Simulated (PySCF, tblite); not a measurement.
# CH₄GaNO, a complex of two parts: infrared bands, interaction energy, NMR shifts, spin-spin couplings and electronic excitations, part 2 of 3

tblite 0.8.0 and PySCF 2.14.0. Atoms count from 0, parts from 1.

## 6. Indirect couplings: B3LYP/pcSseg-1+pcJ-1

What the job is given:

```
{"job": {"kind": "j", "xc": "B3LYP", "basis": "pcJ-1"}, "charge": 0, "multiplicity": 1, "parts": [{"atoms": "0-3", "charge": 0, "multiplicity": 1}, {"atoms": "4-7", "charge": 0, "multiplicity": 1}]}
Ga     0.089889     0.038536    -0.131669
H      0.425851     0.112163    -1.637362
H     -0.417837     1.314493     0.600610
H      0.703321    -1.097764     0.732625
N     -3.936794    -1.630226     0.241866
C     -2.854502    -1.199864     0.059936
O     -1.813998    -0.837654    -0.320543
H     -4.638352    -1.765382     0.932302
```

Method: B3LYP/pcJ-1 Ga:pcSseg-1 indirect spin-spin coupling, non-relativistic, gas phase.

Output:

```text
coarse grid: 32784 points
cycle   1  E = -2095.0332388375  dE =  4.999e-02  |g| = 1.195e+00  |ddm| = 2.520e+00
cycle   2  E = -2094.7838196046  dE =  2.494e-01  |g| = 1.732e+00  |ddm| = 1.183e+00
cycle   3  E = -2095.1448551324  dE = -3.610e-01  |g| = 4.218e-01  |ddm| = 8.667e-01
cycle   4  E = -2095.1743094877  dE = -2.945e-02  |g| = 1.194e-01  |ddm| = 2.597e-01
cycle   5  E = -2095.1765021690  dE = -2.193e-03  |g| = 5.076e-02  |ddm| = 8.157e-02
cycle   6  E = -2095.1769806951  dE = -4.785e-04  |g| = 6.086e-03  |ddm| = 2.724e-02
cycle   7  E = -2095.1769859259  dE = -5.231e-06  |g| = 1.385e-03  |ddm| = 3.879e-03
final grid: 68192 points
cycle   8  E = -2095.1769969340  dE =  5.197e-07  |g| = 2.136e-03  |ddm| = 2.307e-03
cycle   9  E = -2095.1769931149  dE =  3.819e-06  |g| = 4.864e-03  |ddm| = 3.892e-03
cycle  10  E = -2095.1769978359  dE = -4.721e-06  |g| = 5.462e-04  |ddm| = 2.724e-03
cycle  11  E = -2095.1769978966  dE = -6.071e-08  |g| = 5.032e-05  |ddm| = 3.258e-04
cycle  12  E = -2095.1769978970  dE = -4.316e-10  |g| = 5.834e-06  |ddm| = 2.387e-05
converged SCF energy = -2095.1769978970

Indirect spin-spin couplings (Hz)
  i      j    bonds     total        FC       PSO       DSO        SD
  1 H    2 H    2     23.578    27.931     1.255    -5.636     0.027
  1 H    3 H    2     23.896    28.267     1.265    -5.664     0.028
  1 H    5 C   99      4.032     4.068     0.416    -0.458     0.007
  1 H    6 O   99    -11.211   -11.289     0.104     0.025    -0.051
  1 H    7 H   99     -0.353     0.024     0.968    -1.369     0.024
  2 H    3 H    2     24.350    28.474     1.178    -5.328     0.027
  2 H    4 N   99     -0.720    -0.729    -0.071     0.081    -0.001
  2 H    5 C   99      0.513     0.508     0.120    -0.135     0.021
  2 H    6 O   99     -7.729    -7.759     0.013     0.010     0.007
  2 H    7 H   99      0.587     0.637     0.593    -0.629    -0.014
  3 H    4 N   99     -0.496    -0.504    -0.086     0.091     0.003
  3 H    5 C   99      0.817     0.831     0.169    -0.200     0.017
  3 H    6 O   99     -8.081    -8.124     0.029     0.019    -0.005
  4 N    5 C    1    -68.900   -64.953    -0.980    -0.085    -2.881
  4 N    6 O    2      6.247    -0.056     3.122    -0.049     3.231
  4 N    7 H    1   -135.276  -133.120    -1.285    -0.278    -0.593
  5 C    6 O    1     -4.836    -9.783     6.396    -0.123    -1.327
  5 C    7 H    2     42.239    40.066     3.236    -1.314     0.251
  6 O    7 H    3     -4.748    -2.029    -2.928     0.433    -0.225

== part 1 alone, relaxed ==
coarse grid: 14832 points
cycle   1  E = -1926.4121091406  dE = -6.879e-01  |g| = 1.007e+00  |ddm| = 1.680e+00
cycle   2  E = -1926.3673623502  dE =  4.475e-02  |g| = 1.187e+00  |ddm| = 8.902e-01
cycle   3  E = -1926.4817446407  dE = -1.144e-01  |g| = 6.186e-02  |ddm| = 5.542e-01
cycle   4  E = -1926.4820730973  dE = -3.285e-04  |g| = 2.370e-03  |ddm| = 2.631e-02
cycle   5  E = -1926.4820749791  dE = -1.882e-06  |g| = 6.769e-04  |ddm| = 3.773e-03
final grid: 29408 points
cycle   6  E = -1926.4820659604  dE =  1.187e-08  |g| = 1.053e-03  |ddm| = 1.415e-03
cycle   7  E = -1926.4820658606  dE =  9.986e-08  |g| = 1.587e-03  |ddm| = 1.309e-03
cycle   8  E = -1926.4820660716  dE = -2.111e-07  |g| = 4.643e-05  |ddm| = 6.598e-04
cycle   9  E = -1926.4820660721  dE = -5.134e-10  |g| = 6.277e-07  |ddm| = 6.067e-05
converged SCF energy = -1926.4820660721

Indirect spin-spin couplings (Hz)
  i      j    bonds     total        FC       PSO       DSO        SD
  1 H    2 H    2     42.345    46.651     1.404    -5.750     0.039
  1 H    3 H    2     42.361    46.669     1.404    -5.752     0.039
  2 H    3 H    2     42.376    46.688     1.405    -5.756     0.039

== part 2 alone, relaxed ==
coarse grid: 3856 points
cycle   1  E = -168.5606337545  dE =  6.057e-01  |g| = 7.346e-01  |ddm| = 1.835e+00
cycle   2  E = -168.2497281724  dE =  3.109e-01  |g| = 1.511e+00  |ddm| = 1.104e+00
cycle   3  E = -168.6375012508  dE = -3.878e-01  |g| = 3.062e-01  |ddm| = 8.555e-01
cycle   4  E = -168.6557957542  dE = -1.829e-02  |g| = 8.165e-02  |ddm| = 2.035e-01
cycle   5  E = -168.6570978954  dE = -1.302e-03  |g| = 1.687e-02  |ddm| = 5.269e-02
cycle   6  E = -168.6571594038  dE = -6.151e-05  |g| = 2.894e-03  |ddm| = 1.267e-02
cycle   7  E = -168.6571611728  dE = -1.769e-06  |g| = 2.153e-04  |ddm| = 1.805e-03
final grid: 38784 points
cycle   8  E = -168.6898427288  dE = -5.747e-05  |g| = 5.331e-03  |ddm| = 7.876e-03
cycle   9  E = -168.6898204866  dE =  2.224e-05  |g| = 1.194e-02  |ddm| = 8.177e-03
cycle  10  E = -168.6898470245  dE = -2.654e-05  |g| = 1.029e-03  |ddm| = 6.568e-03
cycle  11  E = -168.6898472268  dE = -2.024e-07  |g| = 4.185e-04  |ddm| = 8.997e-04
cycle  12  E = -168.6898472618  dE = -3.499e-08  |g| = 1.346e-04  |ddm| = 2.643e-04
cycle  13  E = -168.6898472649  dE = -3.019e-09  |g| = 1.446e-05  |ddm| = 6.318e-05
cycle  14  E = -168.6898472649  dE = -4.786e-11  |g| = 1.379e-06  |ddm| = 1.040e-05
converged SCF energy = -168.6898472649

Indirect spin-spin couplings (Hz)
  i      j    bonds     total        FC       PSO       DSO        SD
  0 N    1 C    1    -53.956   -52.031     0.114    -0.077    -1.963
  0 N    2 O    2      4.460    -1.717     2.953    -0.062     3.286
  0 N    3 H    1   -118.997  -116.211    -1.936    -0.265    -0.585
  1 C    2 O    1      8.863     4.224     6.938    -0.052    -2.248
  1 C    3 H    2     29.853    28.664     2.250    -1.237     0.175
  2 O    3 H    3     -4.091    -1.714    -2.715     0.514    -0.177
```

It took 32 s on 1 thread of Arm Neoverse V1, shared host; peak memory 0.78 GiB.

A choice of the couplings up to four bonds, sorted by the number of bonds; isotopes 13C, 1H, 15N, 17O:

```csv
pair,bonds,J (Hz),Fermi contact (Hz)
N4–H7,1,-135.3,-133.1
N4–C5,1,-68.9,-65.0
C5–O6,1,-4.8,-9.8
C5–H7,2,42.2,40.1
H2–H3,2,24.4,28.5
H1–H3,2,23.9,28.3
H1–H2,2,23.6,27.9
N4–O6,2,6.2,-0.1
O6–H7,3,-4.7,-2.0
```

The response was solved for the nuclei of C, H, N, O alone, so couplings that need other nuclei can be missing.

Quadrupole couplings from the field gradients of the same density:

```csv
atom,isotope,eQq/h (MHz),η
Ga0,69Ga,148.9,0.03
O6,17O,-5.880,0.33
N4,14N,2.726,0.17
```

What binding changes (parts relaxed alone, same level, their own basis):

```csv
pair,alone (Hz),in the cluster,change (Hz)
H1–H2,42.3,23.6,-18.8
H1–H3,42.4,23.9,-18.5
H2–H3,42.4,24.4,-18.0
N4–H7,-119.0,-135.3,-16.3
N4–C5,-54.0,-68.9,-14.9
C5–O6,8.9,-4.8,-13.7
```

## 7. TDDFT and polarisability: B3LYP/def2-SVPD

What the job is given:

```
{"job": {"kind": "uv", "xc": "B3LYP", "basis": "def2-SVPD", "nstates": 6, "ntriplets": 2, "ip": false}, "charge": 0, "multiplicity": 1, "parts": [{"atoms": "0-3", "charge": 0, "multiplicity": 1}, {"atoms": "4-7", "charge": 0, "multiplicity": 1}]}
Ga     0.089889     0.038536    -0.131669
H      0.425851     0.112163    -1.637362
H     -0.417837     1.314493     0.600610
H      0.703321    -1.097764     0.732625
N     -3.936794    -1.630226     0.241866
C     -2.854502    -1.199864     0.059936
O     -1.813998    -0.837654    -0.320543
H     -4.638352    -1.765382     0.932302
```

With the program's defaults for keys left out, this is: TDDFT B3LYP/def2-SVPD, vertical, gas phase, core orbitals frozen in the response.

Output:

```text
coarse grid: 32784 points
cycle   1  E = -2094.8980949755  dE =  9.078e-02  |g| = 8.070e-01  |ddm| = 4.061e+00
cycle   2  E = -2094.6740776941  dE =  2.240e-01  |g| = 1.401e+00  |ddm| = 1.886e+00
cycle   3  E = -2094.9829883732  dE = -3.089e-01  |g| = 3.107e-01  |ddm| = 1.335e+00
cycle   4  E = -2095.0006155151  dE = -1.763e-02  |g| = 7.408e-02  |ddm| = 3.490e-01
cycle   5  E = -2095.0016683327  dE = -1.053e-03  |g| = 3.130e-02  |ddm| = 1.088e-01
cycle   6  E = -2095.0018355797  dE = -1.672e-04  |g| = 3.847e-03  |ddm| = 3.506e-02
cycle   7  E = -2095.0018379942  dE = -2.414e-06  |g| = 9.397e-04  |ddm| = 6.446e-03
final grid: 68192 points
cycle   8  E = -2095.0018460855  dE =  1.192e-07  |g| = 1.264e-03  |ddm| = 4.939e-03
cycle   9  E = -2095.0018449774  dE =  1.108e-06  |g| = 2.625e-03  |ddm| = 3.523e-03
cycle  10  E = -2095.0018464032  dE = -1.426e-06  |g| = 4.412e-04  |ddm| = 2.296e-03
cycle  11  E = -2095.0018464454  dE = -4.222e-08  |g| = 1.564e-05  |ddm| = 7.443e-04
cycle  12  E = -2095.0018464454  dE = -1.046e-11  |g| = 4.141e-06  |ddm| = 1.764e-05
converged SCF energy = -2095.0018464454

Static polarisability (au): isotropic 57.801, principal 49.662 49.981 73.759

Singlet excitations
state   eV       nm        f      main configurations
  1   5.5144    224.8   0.01111   H->L 0.99
  2   5.6462    219.6   0.02118   H-1->L 0.99
  3   5.9963    206.8   0.00321   H->L+1 0.94
  4   6.0930    203.5   0.01342   H-1->L+1 0.92
  5   6.7980    182.4   0.02759   H->L+2 0.85, H-1->L+2 0.10
  6   6.8231    181.7   0.01541   H-1->L+2 0.76, H->L+3 0.12, H->L+2 0.09

Triplet excitations (Tamm-Dancoff, eV): 5.4511 5.5377

== part 1 alone, relaxed ==
coarse grid: 14832 points
cycle   1  E = -1926.3994511712  dE = -6.466e-01  |g| = 5.031e-01  |ddm| = 1.821e+00
cycle   2  E = -1926.3860818995  dE =  1.337e-02  |g| = 6.359e-01  |ddm| = 8.199e-01
cycle   3  E = -1926.4281863864  dE = -4.210e-02  |g| = 1.396e-02  |ddm| = 4.986e-01
cycle   4  E = -1926.4282477917  dE = -6.141e-05  |g| = 2.826e-03  |ddm| = 2.640e-02
cycle   5  E = -1926.4282496761  dE = -1.884e-06  |g| = 4.586e-04  |ddm| = 4.906e-03
final grid: 29408 points
cycle   6  E = -1926.4282465717  dE = -8.244e-09  |g| = 6.465e-04  |ddm| = 1.767e-03
cycle   7  E = -1926.4282465352  dE =  3.651e-08  |g| = 9.234e-04  |ddm| = 1.353e-03
cycle   8  E = -1926.4282466229  dE = -8.770e-08  |g| = 2.365e-05  |ddm| = 6.485e-04
cycle   9  E = -1926.4282466231  dE = -1.871e-10  |g| = 6.385e-07  |ddm| = 5.876e-05
converged SCF energy = -1926.4282466231

Static polarisability (au): isotropic 33.327, principal 25.863 37.057 37.062

Singlet excitations
state   eV       nm        f      main configurations
  1   5.0756    244.3   0.00000   H->L 1.00
  2   5.0768    244.2   0.00000   H-1->L 1.00
  3   7.7115    160.8   0.18925   H->L+1 0.97
  4   7.7127    160.8   0.18940   H-1->L+1 0.97
  5   8.5263    145.4   0.00000   H->L+4 0.51, H-1->L+3 0.49
  6   8.5579    144.9   0.00300   H->L+2 0.75

Triplet excitations (Tamm-Dancoff, eV): 4.6164 4.6175

== part 2 alone, relaxed ==
coarse grid: 3856 points
cycle   1  E = -168.4451950327  dE =  6.013e-01  |g| = 6.940e-01  |ddm| = 3.232e+00
cycle   2  E = -168.1363008740  dE =  3.089e-01  |g| = 1.459e+00  |ddm| = 2.246e+00
cycle   3  E = -168.5204464378  dE = -3.841e-01  |g| = 2.820e-01  |ddm| = 1.433e+00
cycle   4  E = -168.5369021491  dE = -1.646e-02  |g| = 6.813e-02  |ddm| = 3.831e-01
cycle   5  E = -168.5378797997  dE = -9.777e-04  |g| = 1.383e-02  |ddm| = 7.375e-02
cycle   6  E = -168.5379268370  dE = -4.704e-05  |g| = 2.228e-03  |ddm| = 2.079e-02
cycle   7  E = -168.5379279411  dE = -1.104e-06  |g| = 2.271e-04  |ddm| = 2.034e-03
final grid: 38784 points
cycle   8  E = -168.5697882483  dE = -6.303e-06  |g| = 4.260e-03  |ddm| = 2.660e-02
cycle   9  E = -168.5697704908  dE =  1.776e-05  |g| = 1.028e-02  |ddm| = 1.231e-02
cycle  10  E = -168.5697917267  dE = -2.124e-05  |g| = 5.418e-04  |ddm| = 8.464e-03
cycle  11  E = -168.5697918017  dE = -7.499e-08  |g| = 1.132e-04  |ddm| = 6.650e-04
cycle  12  E = -168.5697918034  dE = -1.702e-09  |g| = 6.832e-05  |ddm| = 1.797e-04
cycle  13  E = -168.5697918042  dE = -8.689e-10  |g| = 1.037e-05  |ddm| = 1.056e-04
converged SCF energy = -168.5697918042

Static polarisability (au): isotropic 21.993, principal 15.636 16.237 34.105

Singlet excitations
state   eV       nm        f      main configurations
  1   6.8070    182.1   0.00259   H->L 0.86, H->L+1 0.13
  2   7.6358    162.4   0.00698   H->L+1 0.86, H->L 0.13
  3   7.7070    160.9   0.01797   H-1->L 0.75, H->L+2 0.25
  4   8.1099    152.9   0.00767   H-1->L+1 0.85, H->L+2 0.10
  5   8.6677    143.0   0.00218   H-1->L+2 0.98
  6   9.5383    130.0   0.01253   H->L+3 0.97

Triplet excitations (Tamm-Dancoff, eV): 6.4025 6.4427
```

It took 13 s on 1 thread of Arm Neoverse V1, shared host; peak memory 0.63 GiB.

The orbitals next to the gap, with their largest atomic shares:

```csv
orbital,eV,atoms
HOMO−3,-10.24,"N4 42 %, O6 28 %, C5 14 %"
HOMO−2,-10.02,"N4 46 %, O6 31 %, C5 17 %"
HOMO−1,-7.50,"Ga0 40 %, H1 34 %, H2 12 %"
HOMO,-7.43,"Ga0 39 %, H3 28 %, H2 25 %"
LUMO,-1.09,"C5 36 %, N4 28 %, O6 23 %"
LUMO+1,-0.59,"C5 27 %, H7 21 %, Ga0 18 %"
LUMO+2,0.14,"C5 34 %, N4 31 %, O6 24 %"
```

With each of the 6 states as a Gaussian band of 0.4 eV half-width at 1/e, the curve within the window shown has maxima at 218 nm (ε 1,500), 182 nm (ε 1,800) L/(mol cm). Beyond the last state computed it falls off for lack of states. The curve at chosen wavelengths:

(nm, ε (L/mol/cm)): (174, 933), (177, 1374), (180, 1685), (183, 1760), (186, 1611), (190, 1255), (193, 1031), (196, 917), (199, 914), (202, 989), (205, 1103), (208, 1230), (211, 1349), (215, 1461), (218, 1488), (221, 1452), (224, 1352), (227, 1199), (230, 1013), (233, 816), (236, 629), (240, 415), (243, 290), (246, 196), (249, 128), (252, 81)

Further results of this job:

```csv
property,computed
dipole moment (D),5.34
polarisability (Å³),8.57
HOMO–LUMO gap (eV),6.34
−ε(HOMO) (eV),7.43
```

Against the parts alone, each relaxed by itself:

```csv
part,S1 alone (eV),f,α alone (Å³)
1,5.08,0.000,4.94
2,6.81,0.003,3.26
```

## 8. Interaction energy: TPSSh-D3(BJ)/def2-TZVPD

What the job is given:

```
{"job": {"kind": "inter", "xc": "TPSSh", "basis": "def2-TZVPD", "disp": "d3bj"}, "charge": 0, "multiplicity": 1, "parts": [{"atoms": "0-3", "charge": 0, "multiplicity": 1}, {"atoms": "4-7", "charge": 0, "multiplicity": 1}]}
Ga     0.089889     0.038536    -0.131669
H      0.425851     0.112163    -1.637362
H     -0.417837     1.314493     0.600610
H      0.703321    -1.097764     0.732625
N     -3.936794    -1.630226     0.241866
C     -2.854502    -1.199864     0.059936
O     -1.813998    -0.837654    -0.320543
H     -4.638352    -1.765382     0.932302
```

Method: TPSSh-D3(BJ)/def2-TZVPD interaction energy, counterpoise and uncorrected, gas phase.

Output:

```text
part 1, own basis, geometry of the cluster
coarse grid: 14832 points
cycle   1  E = -1926.5407789757  dE = -5.978e-01  |g| = 8.772e-01  |ddm| = 1.417e+00
cycle   2  E = -1926.4821877498  dE =  5.859e-02  |g| = 1.242e+00  |ddm| = 9.717e-01
cycle   3  E = -1926.6028435280  dE = -1.207e-01  |g| = 1.469e-02  |ddm| = 5.773e-01
cycle   4  E = -1926.6029248367  dE = -8.131e-05  |g| = 6.032e-03  |ddm| = 3.096e-02
cycle   5  E = -1926.6029374094  dE = -1.257e-05  |g| = 9.037e-04  |ddm| = 7.044e-03
cycle   6  E = -1926.6029376598  dE = -2.503e-07  |g| = 1.182e-04  |ddm| = 1.030e-03
final grid: 29408 points
cycle   7  E = -1926.6029638785  dE = -7.904e-10  |g| = 1.849e-04  |ddm| = 4.679e-04
cycle   8  E = -1926.6029638748  dE =  3.704e-09  |g| = 2.972e-04  |ddm| = 2.174e-04
cycle   9  E = -1926.6029638816  dE = -6.803e-09  |g| = 7.912e-06  |ddm| = 1.263e-04
cycle  10  E = -1926.6029638817  dE = -4.275e-11  |g| = 6.695e-07  |ddm| = 7.900e-06
converged SCF energy = -1926.6029638817

part 2, own basis, geometry of the cluster
coarse grid: 17952 points
cycle   1  E = -168.6548576787  dE =  6.068e-01  |g| = 7.406e-01  |ddm| = 1.806e+00
cycle   2  E = -168.1967719668  dE =  4.581e-01  |g| = 1.709e+00  |ddm| = 1.243e+00
cycle   3  E = -168.7239921278  dE = -5.272e-01  |g| = 3.744e-01  |ddm| = 9.018e-01
cycle   4  E = -168.7520987292  dE = -2.811e-02  |g| = 1.061e-01  |ddm| = 2.410e-01
cycle   5  E = -168.7543089820  dE = -2.210e-03  |g| = 2.685e-02  |ddm| = 6.800e-02
cycle   6  E = -168.7544738138  dE = -1.648e-04  |g| = 4.547e-03  |ddm| = 2.100e-02
cycle   7  E = -168.7544786802  dE = -4.866e-06  |g| = 2.458e-04  |ddm| = 3.359e-03
final grid: 38784 points
cycle   8  E = -168.7544887117  dE =  2.783e-08  |g| = 4.825e-04  |ddm| = 1.242e-03
cycle   9  E = -168.7544883830  dE =  3.286e-07  |g| = 1.357e-03  |ddm| = 9.368e-04
cycle  10  E = -168.7544887613  dE = -3.783e-07  |g| = 5.741e-05  |ddm| = 6.667e-04
cycle  11  E = -168.7544887618  dE = -4.966e-10  |g| = 2.176e-05  |ddm| = 3.718e-05
converged SCF energy = -168.7544887618

part 1, own basis, relaxed alone
coarse grid: 14832 points
cycle   1  E = -1926.5448086861  dE = -6.144e-01  |g| = 8.740e-01  |ddm| = 1.404e+00
cycle   2  E = -1926.4864051982  dE =  5.840e-02  |g| = 1.238e+00  |ddm| = 1.012e+00
cycle   3  E = -1926.6059869676  dE = -1.196e-01  |g| = 1.181e-02  |ddm| = 5.950e-01
cycle   4  E = -1926.6060486932  dE = -6.173e-05  |g| = 4.368e-03  |ddm| = 2.989e-02
cycle   5  E = -1926.6060540816  dE = -5.388e-06  |g| = 9.555e-04  |ddm| = 6.494e-03
final grid: 29408 points
cycle   6  E = -1926.6060839082  dE =  6.904e-08  |g| = 1.632e-03  |ddm| = 1.733e-03
cycle   7  E = -1926.6060835956  dE =  3.126e-07  |g| = 2.661e-03  |ddm| = 1.974e-03
cycle   8  E = -1926.6060841471  dE = -5.516e-07  |g| = 6.625e-05  |ddm| = 1.163e-03
cycle   9  E = -1926.6060841481  dE = -9.827e-10  |g| = 1.387e-06  |ddm| = 6.946e-05
converged SCF energy = -1926.6060841481

part 2, own basis, relaxed alone
coarse grid: 17952 points
cycle   1  E = -168.6583070458  dE =  6.069e-01  |g| = 7.363e-01  |ddm| = 1.789e+00
cycle   2  E = -168.2494109610  dE =  4.089e-01  |g| = 1.641e+00  |ddm| = 1.223e+00
cycle   3  E = -168.7269881401  dE = -4.776e-01  |g| = 3.638e-01  |ddm| = 8.682e-01
cycle   4  E = -168.7538318011  dE = -2.684e-02  |g| = 9.904e-02  |ddm| = 2.352e-01
cycle   5  E = -168.7557706910  dE = -1.939e-03  |g| = 2.478e-02  |ddm| = 6.435e-02
cycle   6  E = -168.7559109893  dE = -1.403e-04  |g| = 4.322e-03  |ddm| = 1.976e-02
cycle   7  E = -168.7559154404  dE = -4.451e-06  |g| = 1.883e-04  |ddm| = 3.199e-03
final grid: 38784 points
cycle   8  E = -168.7559310233  dE = -9.641e-11  |g| = 2.548e-04  |ddm| = 1.688e-03
cycle   9  E = -168.7559309422  dE =  8.101e-08  |g| = 6.770e-04  |ddm| = 4.951e-04
cycle  10  E = -168.7559310368  dE = -9.458e-08  |g| = 4.744e-05  |ddm| = 3.462e-04
cycle  11  E = -168.7559310372  dE = -3.535e-10  |g| = 1.337e-05  |ddm| = 2.864e-05
converged SCF energy = -168.7559310372

cluster
final grid: 68192 points
cycle   1  E = -2095.3619989269  dE = -2.230e-02  |g| = 1.352e-01  |ddm| = 8.352e-01
cycle   2  E = -2095.3411787985  dE =  2.082e-02  |g| = 3.541e-01  |ddm| = 3.000e-01
cycle   3  E = -2095.3661062380  dE = -2.493e-02  |g| = 3.618e-02  |ddm| = 1.851e-01
cycle   4  E = -2095.3663161579  dE = -2.099e-04  |g| = 1.091e-02  |ddm| = 2.975e-02
cycle   5  E = -2095.3663398099  dE = -2.365e-05  |g| = 4.634e-03  |ddm| = 8.541e-03
cycle   6  E = -2095.3663436534  dE = -3.843e-06  |g| = 9.215e-04  |ddm| = 2.526e-03
cycle   7  E = -2095.3663437970  dE = -1.436e-07  |g| = 2.779e-04  |ddm| = 9.454e-04
cycle   8  E = -2095.3663438055  dE = -8.501e-09  |g| = 6.535e-05  |ddm| = 2.110e-04
cycle   9  E = -2095.3663438062  dE = -7.190e-10  |g| = 1.012e-05  |ddm| = 6.105e-05
converged SCF energy = -2095.3663438062

part 1 in the basis of the cluster
final grid: 68192 points
cycle   1  E = -1926.6034038204  dE = -4.430e-04  |g| = 1.189e-03  |ddm| = 5.318e-01
cycle   2  E = -1926.6034037549  dE =  6.551e-08  |g| = 1.686e-03  |ddm| = 5.663e-03
cycle   3  E = -1926.6034039659  dE = -2.110e-07  |g| = 8.395e-05  |ddm| = 1.052e-03
cycle   4  E = -1926.6034039665  dE = -5.839e-10  |g| = 1.007e-05  |ddm| = 1.528e-04
converged SCF energy = -1926.6034039665

part 2 in the basis of the cluster
final grid: 68192 points
cycle   1  E = -168.7545900483  dE = -9.838e-05  |g| = 4.205e-04  |ddm| = 3.626e-01
cycle   2  E = -168.7545900918  dE = -4.355e-08  |g| = 3.495e-04  |ddm| = 9.403e-03
cycle   3  E = -168.7545900869  dE =  4.901e-09  |g| = 3.877e-04  |ddm| = 4.438e-04
cycle   4  E = -168.7545901158  dE = -2.889e-08  |g| = 5.513e-05  |ddm| = 2.660e-04
cycle   5  E = -168.7545901165  dE = -6.668e-10  |g| = 1.185e-05  |ddm| = 4.859e-05
converged SCF energy = -168.7545901165

Interaction energy (kcal/mol)
  counterpoise       -6.532
  uncorrected        -6.872
  dispersion part    -1.293
  deformation         2.864
  binding            -3.669

Decomposition of the uncorrected value (kcal/mol)
  electrostatic     -24.251
  Pauli              35.394
  orbital           -16.722
  dispersion         -1.293

Charge of each part in the cluster: -0.080 0.080
```

Wall time 42 s (1 thread of Arm Neoverse V1, shared host); peak memory 0.63 GiB.

In short: -6.53 kcal/mol with counterpoise, basis-set superposition error 0.34.

(Continued in part 3 of 3.)
